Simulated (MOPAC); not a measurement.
# TiF4 (SMILES [F][Ti]([F])([F])[F]) at PM7

Aim: the adiabatic ionisation energy of TiF4 at PM7, from 2 runs. 

The calculation is run with MOPAC 23.2.5.

2 further runs of the same task are left out: 2 set aside as unsound or not needed.

**1. The system as given**

TiF4: 5 atoms, total charge 0, spin state singlet. As SMILES, `[F][Ti]([F])([F])[F]`. All atoms were displaced at random from a relaxed shape. The run starts from this shape.

Bond lengths: F1–Ti2 1.752 Å, Ti2–F3 1.724 Å, Ti2–F4 1.743 Å, Ti2–F5 1.725 Å. Angles: F1–Ti2–F3 109.3°, F1–Ti2–F4 109.1°, F1–Ti2–F5 109.3°, F3–Ti2–F4 108.8°, F3–Ti2–F5 109.9°, F4–Ti2–F5 110.5°.

**2. A geometry optimisation at PM7**

run.mop

```
PM7 DISP GRADIENTS CYCLES=300 GNORM=0.05 EF PRECISE AUX(PRECISION=6) T=10M THREADS=1
F4Ti, PM7

F      0.182734    -0.743696     1.569697
Ti     0.003742     0.009809    -0.001526
F     -1.249596     1.191565     0.072276
F     -0.439700    -1.206105    -1.168881
F      1.492054     0.760031    -0.447909
```

The run is started by

```
mopac run.mop
```

run.out:

```text
MOPAC v23.2.5
PM7 CALCULATION RESULTS
[...]
 *  GNORM      - EXIT WHEN GRADIENT NORM DROPS BELOW 0.050
[...]
           Empirical Formula: F4 Ti  =     5 atoms
      MOLECULAR POINT GROUP   :   C1
[...]
 CYCLE:     1 TIME:   0.000 TIME LEFT: 10.00M  GRAD.:    25.207 HEAT: -340.6933
[...]
 CYCLE:    16 TIME:   0.000 TIME LEFT: 10.00M  GRAD.:     0.044 HEAT: -341.1531
[...]
     SCF FIELD WAS ACHIEVED
[...]
                              SUM =       -341.15307 KCAL/MOL = FINAL HEAT OF FORMATION
          TOTAL ENERGY            =      -1948.57543 EV
          ELECTRONIC ENERGY       =      -4047.70137 EV
          CORE-CORE REPULSION     =       2099.12594 EV
          COSMO AREA              =        104.41 SQUARE ANGSTROMS
          COSMO VOLUME            =         94.40 CUBIC ANGSTROMS
          GRADIENT NORM           =          0.04404          =       0.01970 PER ATOM
          IONIZATION POTENTIAL    =         14.379799 EV
          HOMO LUMO ENERGIES (EV) =        -14.380 -1.057
          NO. OF FILLED LEVELS    =         16
          MOLECULAR WEIGHT        =        123.8936         POINT GROUP:  Td
[...]
                             CARTESIAN COORDINATES
   1    F        0.178626646    -0.733791337     1.546781669
   2   Ti       -0.001533994     0.003301422     0.004236014
   3    F       -1.242489042     1.190712803     0.077368557
   4    F       -0.421385952    -1.193145648    -1.156526882
   5    F        1.479117830     0.748352234    -0.451589552
           Empirical Formula: F4 Ti  =     5 atoms
      MOLECULAR POINT GROUP   :   Td
[...]
              NET ATOMIC CHARGES AND DIPOLE CONTRIBUTIONS
  ATOM NO.   TYPE          CHARGE      No. of ELECS.   s-Pop       p-Pop       d-Pop
    1          F          -0.326442        7.3264     1.90125     5.42519
    2         Ti           1.305719        2.6943     0.33105     0.40161     1.96162
    3          F          -0.326463        7.3265     1.90125     5.42521
    4          F          -0.326376        7.3264     1.90124     5.42514
    5          F          -0.326437        7.3264     1.90125     5.42519
 DIPOLE           X         Y         Z       TOTAL
 POINT-CHG.     0.000     0.001     0.001     0.002
 HYBRID        -0.000     0.001     0.001     0.001
 SUM            0.000     0.002     0.002     0.003
[...]
 * JOB ENDED NORMALLY *
[...]
```

Wall time 0.08 s (1 thread of Arm Neoverse N1, shared host).

Step by step:

```csv
step,energy from the first frame kept (eV),largest force (eV/Å)
0,0.0000,0.7234
1,-0.0115,0.6952
2,-0.0188,0.1800
3,-0.0191,0.1536
4,-0.0195,0.0268
5,-0.0196,0.0230
6,-0.0198,0.0311
7,-0.0199,0.0167
8,-0.0199,0.0073
9,-0.0199,0.0088
10,-0.0199,0.0075
11,-0.0199,0.0031
12,-0.0199,0.0022
13,-0.0199,0.0036
14,-0.0199,0.0033
15,-0.0199,0.0013
```

After the run. Bond lengths: F1–Ti2 1.719 Å, Ti2–F3 1.719 Å, Ti2–F4 1.719 Å, Ti2–F5 1.719 Å. Angles: F1–Ti2–F3 109.5°, F1–Ti2–F4 109.5°, F1–Ti2–F5 109.5°, F3–Ti2–F4 109.5°, F3–Ti2–F5 109.5°, F4–Ti2–F5 109.4°.

**3. The doublet cation: a structure relaxation at PM7**

input.mop

```
DOUBLET CYCLES=300 UHF GNORM=0.05 CHARGE=1 DISP PM7 THREADS=1 AUX(PRECISION=6)


F      0.178627 +1    -0.733791 +1     1.546782 +1
Ti    -0.001534 +1     0.003301 +1     0.004236 +1
F     -1.242489 +1     1.190713 +1     0.077369 +1
F     -0.421386 +1    -1.193146 +1    -1.156527 +1
F      1.479118 +1     0.748352 +1    -0.451590 +1
```

The run is started by

```
mopac input.mop
```

input.out:

```text
MOPAC v23.2.5
PM7 CALCULATION RESULTS
[...]
 *  GNORM      - EXIT WHEN GRADIENT NORM DROPS BELOW 0.050
[...]
           Empirical Formula: F4 Ti  =     5 atoms
      MOLECULAR POINT GROUP   :   Td
[...]
 CYCLE:     1 TIME:   0.250 TIME LEFT:  2.00D  GRAD.:    90.880 HEAT: -20.67846
[...]
 CYCLE:    24 TIME:   0.000 TIME LEFT:  2.00D  GRAD.:     0.038 HEAT: -31.45309
[...]
     SCF FIELD WAS ACHIEVED
[...]
                              SUM =        -31.45310 KCAL/MOL = FINAL HEAT OF FORMATION
          TOTAL ENERGY            =      -1935.14504 EV
          ELECTRONIC ENERGY       =      -4004.66629 EV
          CORE-CORE REPULSION     =       2069.52126 EV
          COSMO AREA              =        106.24 SQUARE ANGSTROMS
          COSMO VOLUME            =         96.21 CUBIC ANGSTROMS
          GRADIENT NORM           =          0.03798          =       0.01698 PER ATOM
          IONIZATION POTENTIAL    =         20.086264 EV
          ALPHA SOMO LUMO (EV)    =        -20.086 -8.081
          BETA  SOMO LUMO (EV)    =        -20.207-11.947
          NO. OF ALPHA ELECTRONS  =         16
          NO. OF BETA  ELECTRONS  =         15
          MOLECULAR WEIGHT        =        123.8936         POINT GROUP:  Cs
[...]
                             CARTESIAN COORDINATES
   1    F        0.157872894    -0.744620404     1.648071943
   2   Ti       -0.010478557     0.074870513    -0.171593076
   3    F       -1.250462645     1.163789573     0.173072005
   4    F       -0.419979541    -1.250419888    -1.121679475
   5    F        1.520641901     0.729737129    -0.404240422
           Empirical Formula: F4 Ti  =     5 atoms
      MOLECULAR POINT GROUP   :   Cs
[...]
              NET ATOMIC CHARGES AND DIPOLE CONTRIBUTIONS
  ATOM NO.   TYPE          CHARGE      No. of ELECS.   s-Pop       p-Pop       d-Pop
    1          F           0.232252        6.7677     1.95511     4.81264
    2         Ti           1.435575        2.5644     0.27721     0.37327     1.91395
    3          F          -0.205730        7.2057     1.89996     5.30577
    4          F          -0.231451        7.2315     1.89782     5.33364
    5          F          -0.230646        7.2306     1.89790     5.33274
 DIPOLE           X         Y         Z       TOTAL
 POINT-CHG.     0.135    -0.947     2.280     2.473
 HYBRID         0.023    -0.081     0.165     0.186
 SUM            0.159    -1.028     2.445     2.658
[...]
                    (S**2)  =    0.752924
[...]
 * JOB ENDED NORMALLY *
[...]
```

Run time: 0.36 s. Hardware: 1 thread of Arm Neoverse N1, shared host.

Step by step:

```csv
step,energy from the first frame kept (eV),largest force (eV/Å)
0,0.0000,3.2142
1,-0.0415,5.0606
2,-0.3040,3.3701
3,-0.3845,2.2562
4,-0.4559,0.2768
5,-0.4596,0.2057
6,-0.4625,0.1616
7,-0.4638,0.1714
8,-0.4666,0.0298
9,-0.4668,0.0258
10,-0.4668,0.0750
11,-0.4671,0.0319
12,-0.4671,0.0197
13,-0.4672,0.0176
14,-0.4672,0.0035
15,-0.4672,0.0021
16,-0.4672,0.0021
17,-0.4672,0.0022
18,-0.4672,0.0094
19,-0.4672,0.0036
20,-0.4672,0.0014
21,-0.4672,0.0016
22,-0.4672,0.0015
23,-0.4672,0.0011
```

After the run. Bond lengths: F1–Ti2 2.003 Å, Ti2–F3 1.686 Å, Ti2–F4 1.681 Å, Ti2–F5 1.681 Å. Angles: F1–Ti2–F3 98.1°, F1–Ti2–F4 102.2°, F1–Ti2–F5 102.0°, F3–Ti2–F4 116.5°, F3–Ti2–F5 116.5°, F4–Ti2–F5 116.8°.

**4. Outcome**

At PM7:

| quantity | value |
| --- | --- |
| run 1, PM7: total energy at the end | -71.60883 Eh |
| run 1, PM7: dipole moment | 0.00 D |
| run 1, PM7: HOMO energy | -14.38 eV |
| run 1, PM7: LUMO energy | -1.06 eV |
| run 1, PM7: HOMO–LUMO gap | 13.32 eV |
| run 1, PM7: dispersion energy | -0.50 kJ/mol |
| run 1, PM7: heat of formation | -341.2 kcal/mol |
| doublet cation: total energy at the end | -71.11527 Eh |
| doublet cation: HOMO energy (over α and β) | -20.09 eV |
| doublet cation: dispersion energy | -0.56 kJ/mol |
| doublet cation: heat of formation | -31.5 kcal/mol |
| doublet cation: ⟨S²⟩ | 0.753 |
| adiabatic ionisation energy (to the doublet cation, no zero-point term) | 13.430 eV |

**Reading.** The adiabatic ionisation energy (to the doublet cation, no zero-point term) is 13.43 eV (1296 kJ/mol). The optimisation (run 1, PM7) took 15 steps and changed the energy by -0.020 eV. The optimisation (doublet cation) took 23 steps and changed the energy by -0.467 eV.
